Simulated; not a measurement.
# TeW: magnetic states

Aim, for TeW: find which magnetic order is lowest.

Program: an electronic-structure code. Level of theory: DFT PBE, scalar-relativistic, plane waves, PAW for the base; runs at other levels say so in their headings and inputs. These are calculated values, not measurements.

2 further runs of the same task are left out: 2 set aside as unsound or not needed.

## Step 1: Starting point

The structure is cubic, space group Fm-3m (No. 225). The conventional cell has a = 5.664 Å, b = 5.664 Å, c = 5.664 Å, α = 90.00°, β = 90.00°, γ = 90.00°. W (site symmetry m-3m) is surrounded by 6 Te at 2.83 Å. Around Te (site symmetry m-3m) lie 6 W at 2.83 Å.

Coordinates:

```xyz
2
Lattice="0.0000 2.8320 2.8320 2.8320 0.0000 2.8320 2.8320 2.8320 0.0000" Properties=species:S:1:pos:R:3 pbc="T T T"
W     0.0000    0.0000    0.0000
Te    2.8320    2.8320    2.8320
```

It is the result of an earlier relaxation at this level (volume 22.71 Å³/atom; gap on the mesh: none (metal), site moments up to 1.7 μB).

The structure is invented: a known structure type filled with these elements, not a reported compound.

## Step 2: Start: no spin polarisation, with r2SCAN

input.yaml reads:

```yaml
crystal:
  lattice:
    - [0.0, 2.8320154625, 2.8320154625]
    - [2.8320154625, 0.0, 2.8320154625]
    - [2.8320154625, 2.8320154625, 0.0]
  atoms:
    - { symbol: W, position: [0.0, 0.0, 0.0] }
    - { symbol: Te, position: [0.5, 0.5, 0.5] }
basis:
  ecutwfc: 500
kpoints:
  mp_grid: { grid: [14, 14, 14] }
hamiltonian:
  xc: r2scan
scf:
  occupations: { method: gaussian, width: 0.1 }
  lower_state_search: "off"
output:
  forces: true
  stress: true
  eigenvalues: true
```

Run with:

```sh
$ dft run input.yaml --threads 1 --pin off --max-ram 2560MiB --backend cpu --events-out ev --progress --plain --runs-dir out
```

The program printed, shortened:

```text
Warning: RAYON_NUM_THREADS=1 ignored (pool sized by the plan → 1); use --threads N
[...]
Pseudopotentials: kind: paw
Pseudopotential: W, paw, valence charge 14, recommended cutoff 500 eV (meta_gga), W.paw
Pseudopotential: Te, paw, valence charge 16, recommended cutoff 500 eV (meta_gga), Te.paw
Functional definition: r2SCAN
[...]
Crystal: 2 atoms, lattice volume = 45.427 Å³
Basis set: ecut = 500 eV, 1139 PW (Γ), exchange–correlation on 120×120×120 points (64 copies of the dense FFT grid, shifted against one another)
Bands: 19, of which v1, the nominal top of the filled ones, is band 15 counted from 1 (14 counted from 0)
Symmetry: 48 space group operations
Space group: Fm-3m (ITA 225), of the structure as read, at distance tolerance 3.6e-5 Å
k-points: 104 of 2744
[...]
SCF iter   1: F=-17388.854176 eV  HF=-17388.816704 eV  |F-HF|=3.75e-2  |Δ(HF+E_count)|=         —  Δρ=4.64e-3  dr2=9.64e-3  dr2_τ=2.34e-2  ethr=1.77e-3  ⟨swp⟩=5.4  Hψ=10740  notcnv=0
[...]
SCF iter   7: F=-17388.862215 eV  HF=-17388.862215 eV  |F-HF|=8.68e-9  |Δ(HF+E_count)|=   2.05e-7  Δρ=5.54e-6  dr2=1.16e-8  dr2_τ=6.37e-10  ethr=3.33e-10  ⟨swp⟩=6.0  Hψ=8085  notcnv=0
[...]
SCF converged after 7 iterations
Free energy (F): -17388.862215 eV
[...]
E sigma→0 (E₀):  -17388.851533 eV
Entropy (-TS):   -0.021364 eV (-10.682 meV/atom)
Fermi energy:    15.397247 eV
[...]
--- Forces (eV/Å), atoms counted from 1 ---
  atom   1  W     -0.00000000    -0.00000000     0.00000000
  atom   2  Te     0.00000000     0.00000000     0.00000000
[...]
--- Stress (GPa, compression-positive) ---
       -6.205527       0.000000       0.000000
        0.000000      -6.205527       0.000000
       -0.000000      -0.000000      -6.205527
  P = ⅓ Tr σ = -6.2055 GPa (-62.055 kbar)
--- Band table (eV; the first three rows and the last of 104) ---
  k-point 0: bands = ["-60.7571", "-24.4067", "-24.4067", "-24.4067", "-23.4979", "-23.4979", "-23.4658", "-23.4658", "-23.4658", "0.7541", "13.7596", "13.7596", "13.7596", "13.8426", "13.8426", "13.8426", "14.0975", "14.0975", "18.2969"]
[...]
```

Wall time 19 s (1 thread of Intel Xeon at 2.50GHz (Skylake/Cascade Lake), shared host); peak memory 0.53 GiB.

This run gives -8694.4258 eV/atom at zero smearing, pressure -6.21 GPa and no gap on the mesh.

## Step 3: Magnetic start with r2SCAN: ferromagnetic

input.yaml, as its differences from that of step 2:

```diff
@@ -6,3 +6,3 @@
   atoms:
-    - { symbol: W, position: [0.0, 0.0, 0.0] }
+    - { symbol: W, position: [0.0, 0.0, 0.0], spin: 1.0 }
     - { symbol: Te, position: [0.5, 0.5, 0.5] }
@@ -21 +21,4 @@
   eigenvalues: true
+  populations: true
+magnetization:
+  spin_polarized: true
```

Run with:

```sh
$ dft run input.yaml --threads 1 --pin off --max-ram 2560MiB --backend cpu --events-out ev --progress --plain --runs-dir out
```

The program printed:

```text
Warning: RAYON_NUM_THREADS=1 ignored (pool sized by the plan → 1); use --threads N
Engine: dft, x86_64-unknown-linux-gnu
[... 4 set-up lines as earlier in the session ...]
  parameter k0 = 0.174
  parameter k1 = 0.065
  parameter a1 = 4.9479
  exchange = r2scan_x(k0 = k0, k1 = k1, a1 = a1)
  correlation = r2scan_c
Crystal: 2 atoms, lattice volume = 45.427 Å³
Basis set: ecut = 500 eV, 1139 PW (Γ), exchange–correlation on 120×120×120 points (64 copies of the dense FFT grid, shifted against one another)
Bands: 20, of which v1, the nominal top of the filled ones, is band 15 counted from 1 (14 counted from 0)
[... 2 set-up lines as earlier in the session ...]
Magnetic group: BNS 225.116 (UNI 1618), of the structure as read, at distance tolerance 3.6e-5 Å
k-points: 104 of 2744
Non-local potential: W, projectors of the file, l = 0: 3, l = 1: 2, l = 2: 2, l = 3: 1
Non-local potential: Te, projectors of the file, l = 0: 2, l = 1: 2, l = 2: 2, l = 3: 2
PAW form: soft (Blöchl's): semilocal exchange-correlation on the pseudo side does not see the compensation charge
PAW frozen core: W, regenerated for the run's functional (the file was generated under x = pbe(κ = 0.804, μ = 0.2195149727645171), c = pbe(β = 0.06672455060314922))
PAW frozen core: Te, regenerated for the run's functional (the file was generated under x = pbe(κ = 0.804, μ = 0.2195149727645171), c = pbe(β = 0.06672455060314922))
PAW one-centre angular grid: W, 590 points (default); XC on 160 Gauss nodes
PAW one-centre angular grid: Te, 590 points (default); XC on 160 Gauss nodes
Initial density: superposition of atomic densities (chi_scale 0.1, normalization cell)
Starting moments: Σ|m| = 1 μB on 1 of 2 sites
Initial wavefunctions: pseudopotential atomic-orbital guess
Functional: x = r2scan, c = r2scan; τ floored in thin density (d = 2e-4 eV/Å³)
iter 1 solved again at ethr=8.91e-4 eV; its pass at ethr=3.10e-3 eV (dr2=2.67e-1 eV) is discarded
SCF iter   1: F=-17388.860039 eV  HF=-17388.810717 eV  |F-HF|=4.93e-2  |Δ(HF+E_count)|=         —  Δρ=1.91e-2 (↑1.91e-2 ↓1.78e-2)  dr2=2.66e-1  dr2_τ=1.96e-2  dr2_m=8.85e-2  M=1.286 μB ∫|m|=1.294 μB  β_m=1.00  ethr=8.91e-4  ⟨swp⟩=1.0  Hψ=28745  notcnv=0
preconditioner: auto → Kerker (q_TF=auto, 2.546 Å⁻¹)  [metal: Δε(μ)=0.012 eV  Ē_g=8.041 eV  σ=0.100 eV  W_gap=0.07  n_scr=14 (ndim 8)  ℏωp=19.1 eV  f_vac=0.000  D(μ)=4.23/eV (n_scr^D=58)]
spin=Collinear: Kerker preconditioning applied to the charge; magnetization (m = ρ↑ − ρ↓) channel mixes plain (no charge-response kernel on spin).
SCF iter   2: F=-17389.105247 eV  HF=-17389.063285 eV  |F-HF|=4.20e-2  |Δ(HF+E_count)|=   2.53e-1  Δρ=1.81e-2 (↑1.81e-2 ↓1.13e-2)  dr2=1.38e-1  dr2_τ=6.08e-3  dr2_m=6.11e-2  M=1.826 μB ∫|m|=1.851 μB  β_m=1.00  ethr=8.86e-4  ⟨swp⟩=2.2  Hψ=9002  notcnv=0  κ⁻¹=1.0e0(r=1)
SCF iter   3: F=-17389.311139 eV  HF=-17389.222470 eV  |F-HF|=8.87e-2  |Δ(HF+E_count)|=   1.59e-1  Δρ=1.21e-2 (↑1.21e-2 ↓1.05e-2)  dr2=6.42e-3  dr2_τ=5.82e-3  dr2_m=4.97e-2  M=2.311 μB ∫|m|=2.356 μB  β_m=1.00  ethr=4.59e-4  ⟨swp⟩=3.1  Hψ=9147  notcnv=0  defer=84  κ⁻¹=1.1e-2(r=2)
SCF iter   4: F=-17389.392241 eV  HF=-17389.336494 eV  |F-HF|=5.57e-2  |Δ(HF+E_count)|=   1.14e-1  Δρ=8.18e-3 (↑8.18e-3 ↓6.81e-3)  dr2=4.05e-3  dr2_τ=2.54e-3  dr2_m=2.17e-2  M=2.623 μB ∫|m|=2.689 μB  β_m=1.00  ethr=2.14e-5  ⟨swp⟩=2.5  Hψ=9424  notcnv=0  defer=89  κ⁻¹=8.1e-3(r=3)
SCF iter   5: F=-17389.417104 eV  HF=-17389.386008 eV  |F-HF|=3.11e-2  |Δ(HF+E_count)|=   4.95e-2  Δρ=4.33e-3 (↑4.33e-3 ↓3.52e-3)  dr2=3.73e-3  dr2_τ=5.70e-4  dr2_m=5.33e-3  M=2.772 μB ∫|m|=2.854 μB  β_m=1.00  ethr=1.35e-5  ⟨swp⟩=2.2  Hψ=9900  notcnv=0  defer=99  κ⁻¹=1.9e-4(r=4)
SCF iter   6: F=-17389.423434 eV  HF=-17389.405016 eV  |F-HF|=1.84e-2  |Δ(HF+E_count)|=   1.90e-2  Δρ=3.07e-3 (↑3.07e-3 ↓2.56e-3)  dr2=6.35e-3  dr2_τ=1.72e-4  dr2_m=1.64e-3  M=2.852 μB ∫|m|=2.943 μB  β_m=1.20  ethr=1.24e-5  ⟨swp⟩=2.2  Hψ=7574  notcnv=0  defer=99
Mixer restart at iter 6: flushing history
spin-set hold released at iteration 6 (site moments contracting): the magnetisation degrees of freedom join the quasi-Newton model from the next iteration; the mixer history was flushed
SCF iter   7: F=-17389.426786 eV  HF=-17389.415365 eV  |F-HF|=1.14e-2  |Δ(HF+E_count)|=   1.03e-2  Δρ=1.95e-3 (↑1.95e-3 ↓1.88e-3)  dr2=5.04e-3  dr2_τ=1.13e-4  dr2_m=3.89e-4  M=2.916 μB ∫|m|=3.014 μB  β_m=1.20  ethr=1.24e-5  ⟨swp⟩=2.0  Hψ=6926  notcnv=0  defer=99  κ⁻¹=1.0e0(r=1)
SCF iter   8: F=-17389.428800 eV  HF=-17389.427406 eV  |F-HF|=1.39e-3  |Δ(HF+E_count)|=   1.20e-2  Δρ=9.85e-4 (↑8.98e-4 ↓9.85e-4)  dr2=2.14e-3  dr2_τ=1.18e-5  dr2_m=3.33e-5  M=3.010 μB ∫|m|=3.118 μB  β_m=1.20  ethr=1.24e-5  ⟨swp⟩=2.1  Hψ=7991  notcnv=0  defer=99  κ⁻¹=6.0e-2(r=2)
SCF iter   9: F=-17389.428988 eV  HF=-17389.428779 eV  |F-HF|=2.09e-4  |Δ(HF+E_count)|=   1.37e-3  Δρ=4.63e-4 (↑3.85e-4 ↓4.63e-4)  dr2=4.09e-4  dr2_τ=4.25e-6  dr2_m=1.88e-5  M=3.022 μB ∫|m|=3.134 μB  β_m=1.20  ethr=7.12e-6  ⟨swp⟩=2.3  Hψ=7302  notcnv=0  defer=99  κ⁻¹=2.7e-2(r=3)
SCF iter  10: F=-17389.429084 eV  HF=-17389.428197 eV  |F-HF|=8.88e-4  |Δ(HF+E_count)|=   5.82e-4  Δρ=3.01e-4 (↑2.05e-4 ↓3.01e-4)  dr2=5.16e-5  dr2_τ=7.94e-7  dr2_m=3.93e-6  M=3.017 μB ∫|m|=3.130 μB  β_m=1.20  ethr=1.36e-6  ⟨swp⟩=2.0  Hψ=6060  notcnv=0  defer=99  κ⁻¹=1.3e-2(r=4)
SCF iter  11: F=-17389.429151 eV  HF=-17389.428873 eV  |F-HF|=2.78e-4  |Δ(HF+E_count)|=   6.76e-4  Δρ=1.60e-4 (↑1.44e-4 ↓1.60e-4)  dr2=2.26e-5  dr2_τ=1.74e-7  dr2_m=7.99e-8  M=3.009 μB ∫|m|=3.119 μB  β_m=1.20  ethr=1.72e-7  ⟨swp⟩=2.1  Hψ=7315  notcnv=0  defer=100  κ⁻¹=2.0e-3(r=5)
SCF iter  12: F=-17389.429165 eV  HF=-17389.429141 eV  |F-HF|=2.33e-5  |Δ(HF+E_count)|=   2.69e-4  Δρ=8.37e-5 (↑8.37e-5 ↓8.10e-5)  dr2=1.01e-5  dr2_τ=4.33e-8  dr2_m=3.96e-8  M=3.004 μB ∫|m|=3.114 μB  β_m=1.20  ethr=7.53e-8  ⟨swp⟩=2.0  Hψ=7065  notcnv=0  defer=100  κ⁻¹=5.4e-4(r=6)
SCF iter  13: F=-17389.429168 eV  HF=-17389.429159 eV  |F-HF|=9.55e-6  |Δ(HF+E_count)|=   1.71e-5  Δρ=2.97e-5 (↑2.95e-5 ↓2.97e-5)  dr2=1.60e-6  dr2_τ=2.08e-8  dr2_m=7.29e-8  M=3.001 μB ∫|m|=3.111 μB  β_m=1.20  ethr=3.38e-8  ⟨swp⟩=2.0  Hψ=7228  notcnv=0  defer=100  κ⁻¹=1.8e-4(r=7)
SCF iter  14: F=-17389.429169 eV  HF=-17389.429166 eV  |F-HF|=2.92e-6  |Δ(HF+E_count)|=   7.32e-6  Δρ=1.88e-5 (↑1.88e-5 ↓1.77e-5)  dr2=3.86e-7  dr2_τ=5.87e-9  dr2_m=1.68e-8  M=3.001 μB ∫|m|=3.111 μB  β_m=1.20  ethr=5.35e-9  ⟨swp⟩=3.0  Hψ=7215  notcnv=0  defer=100  κ⁻¹=7.9e-5(r=8)
SCF iter  15: F=-17389.429169 eV  HF=-17389.429169 eV  |F-HF|=1.83e-7  |Δ(HF+E_count)|=   2.84e-6  Δρ=1.09e-5 (↑1.02e-5 ↓1.09e-5)  dr2=1.44e-7  dr2_τ=1.73e-9  dr2_m=2.25e-9  M=3.001 μB ∫|m|=3.111 μB  β_m=1.20  ethr=1.29e-9  ⟨swp⟩=2.2  Hψ=7143  notcnv=0  defer=100  κ⁻¹=1.5e-5(r=8)
SCF iter  16: F=-17389.429169 eV  HF=-17389.429169 eV  |F-HF|=3.21e-8  |Δ(HF+E_count)|=   1.97e-7  Δρ=4.20e-6 (↑3.77e-6 ↓4.20e-6)  dr2=1.67e-8  dr2_τ=3.80e-10  dr2_m=9.62e-10  M=3.001 μB ∫|m|=3.111 μB  ethr=3.33e-10  ⟨swp⟩=7.3  Hψ=16016  notcnv=0
SCF 1 converged in 16 iterations: F = -17389.429169 eV  dr2 = 1.67e-8
this state was not tested for a lower state beside it, because the mixer in use, unlike msr1, does not test its closes by its own steps (another_mixer; see scf.mixing.algorithm and scf.lower_state_search)
SCF converged after 16 iterations
Magnetization: 3.0013 μB (16.5006 up, 13.4994 down)
Absolute magnetization: 3.1127 μB (∫|ρ↑−ρ↓|, with the PAW one-centre terms)
Spin contamination: 0.0421 ħ² per cell (⟨S²⟩ above its minimum at these occupations)
Per-site moments (μB) at R_I (Å): [(2.2806824669567116, 1.16820637828125), (-0.005370915678706884, 1.16820637828125)]
Free energy (F): -17389.429169 eV
Harris-Foulkes:  -17389.429169 eV  (|F-HF|=3.21e-8)
Internal energy: -17389.420585 eV  (E = F + TS)
E sigma→0 (E₀):  -17389.424877 eV
Entropy (-TS):   -0.008584 eV (-4.292 meV/atom)
Fermi energy:    15.543203 eV
--- Per-component energies (eV) ---
  E_band       = -375.215937
  E_kinetic    = 634.689186
  E_local      = -1811.178391  (includes V_loc(G=0)·N_el)
  E_nonlocal   = -303.783926
  E_hartree    = 992.673676
  E_xc         = -363.868820
  E_vxc        = -372.123154  (∫ρ·V_xc dr)
  E_paw        = -13282.800437  (= ΣΔE_a)
  E_vpaw       = -529.010330  (= ΣTr[D̂ρ^β])
  E_aug_tail   = -0.000090  (compensation charges beyond the density's cutoff)
  E_vtau       = 20.839735  (kinetic-family band-sum trace: ∫τ·v_τ [+ j·A + Jᵃ·Aᵃ] dr)
  E_ewald      = -3254.848691
  E_core_change = -0.303093  (= ΣΔE_core)
  E_smearing   = -0.008584  (= −TS)
  E_closure    = 0.000000  (closes the sum)
  Σ components = -17389.429169   (vs F -17389.429169, Δ=0.00e0)
--- Forces (eV/Å), atoms counted from 1 ---
  atom   1  W     -0.00000000     0.00000000     0.00000000
  atom   2  Te     0.00000000     0.00000000     0.00000000
  max |Σ_I F_I| component: 2.09e-29 eV/Å
--- Stress (GPa, compression-positive) ---
        3.350565       0.000000       0.000000
        0.000000       3.350565      -0.000000
        0.000000      -0.000000       3.350565
  P = ⅓ Tr σ = 3.3506 GPa (33.506 kbar)
--- Band table (eV; the first three rows and the last of 208) ---
  k-point 0 ↑: bands = ["-61.0062", "-24.9507", "-24.9507", "-24.9507", "-23.3994", "-23.3994", "-23.3570", "-23.3570", "-23.3570", "0.7230", "12.7798", "12.7798", "12.7798", "13.5284", "13.5284", "13.8546", "13.8546", "13.8546", "17.6853", "22.3681"]
  k-point 1 ↑: bands = ["-61.0062", "-24.9529", "-24.9528", "-24.9528", "-23.3972", "-23.3972", "-23.3568", "-23.3568", "-23.3567", "0.7926", "12.3790", "12.6133", "12.6133", "13.0532", "13.0532", "13.8024", "14.6412", "14.6412", "18.1738", "22.4571"]
  k-point 2 ↑: bands = ["-61.0061", "-24.9586", "-24.9584", "-24.9584", "-23.3912", "-23.3912", "-23.3561", "-23.3561", "-23.3559", "0.9973", "11.4106", "11.9643", "11.9643", "13.1129", "13.1129", "13.7856", "15.6542", "15.6542", "19.2282", "22.4437"]
  k-point 103 ↓: bands = ["-59.7592", "-23.4798", "-23.3770", "-23.3610", "-23.3592", "-23.3498", "-23.1534", "-23.1495", "-23.0404", "2.6877", "9.9447", "10.2767", "10.3774", "16.0481", "16.1843", "16.9177", "17.8050", "17.8526", "21.8097", "24.0550"]
--- Löwdin populations: 2 sites ---
  site symbol       q [e]    m [muB]
     0      W     13.8826     3.0617
     1     Te     15.9670    -0.0996
  spilling = 0.005014 (of n_electrons = 30.000000)
```

It took 71 s on 1 thread of Intel Xeon at 2.50GHz (Skylake/Cascade Lake), shared host; peak memory 0.6 GiB.

Result: -8694.7124 eV/atom at zero smearing, pressure 3.35 GPa and no gap on the mesh. Site moments in spheres: W +2.28 μB; cell moment 3.00 μB. The log warns that the state wasn't tested for a lower one.

[end of part 1 of 2]
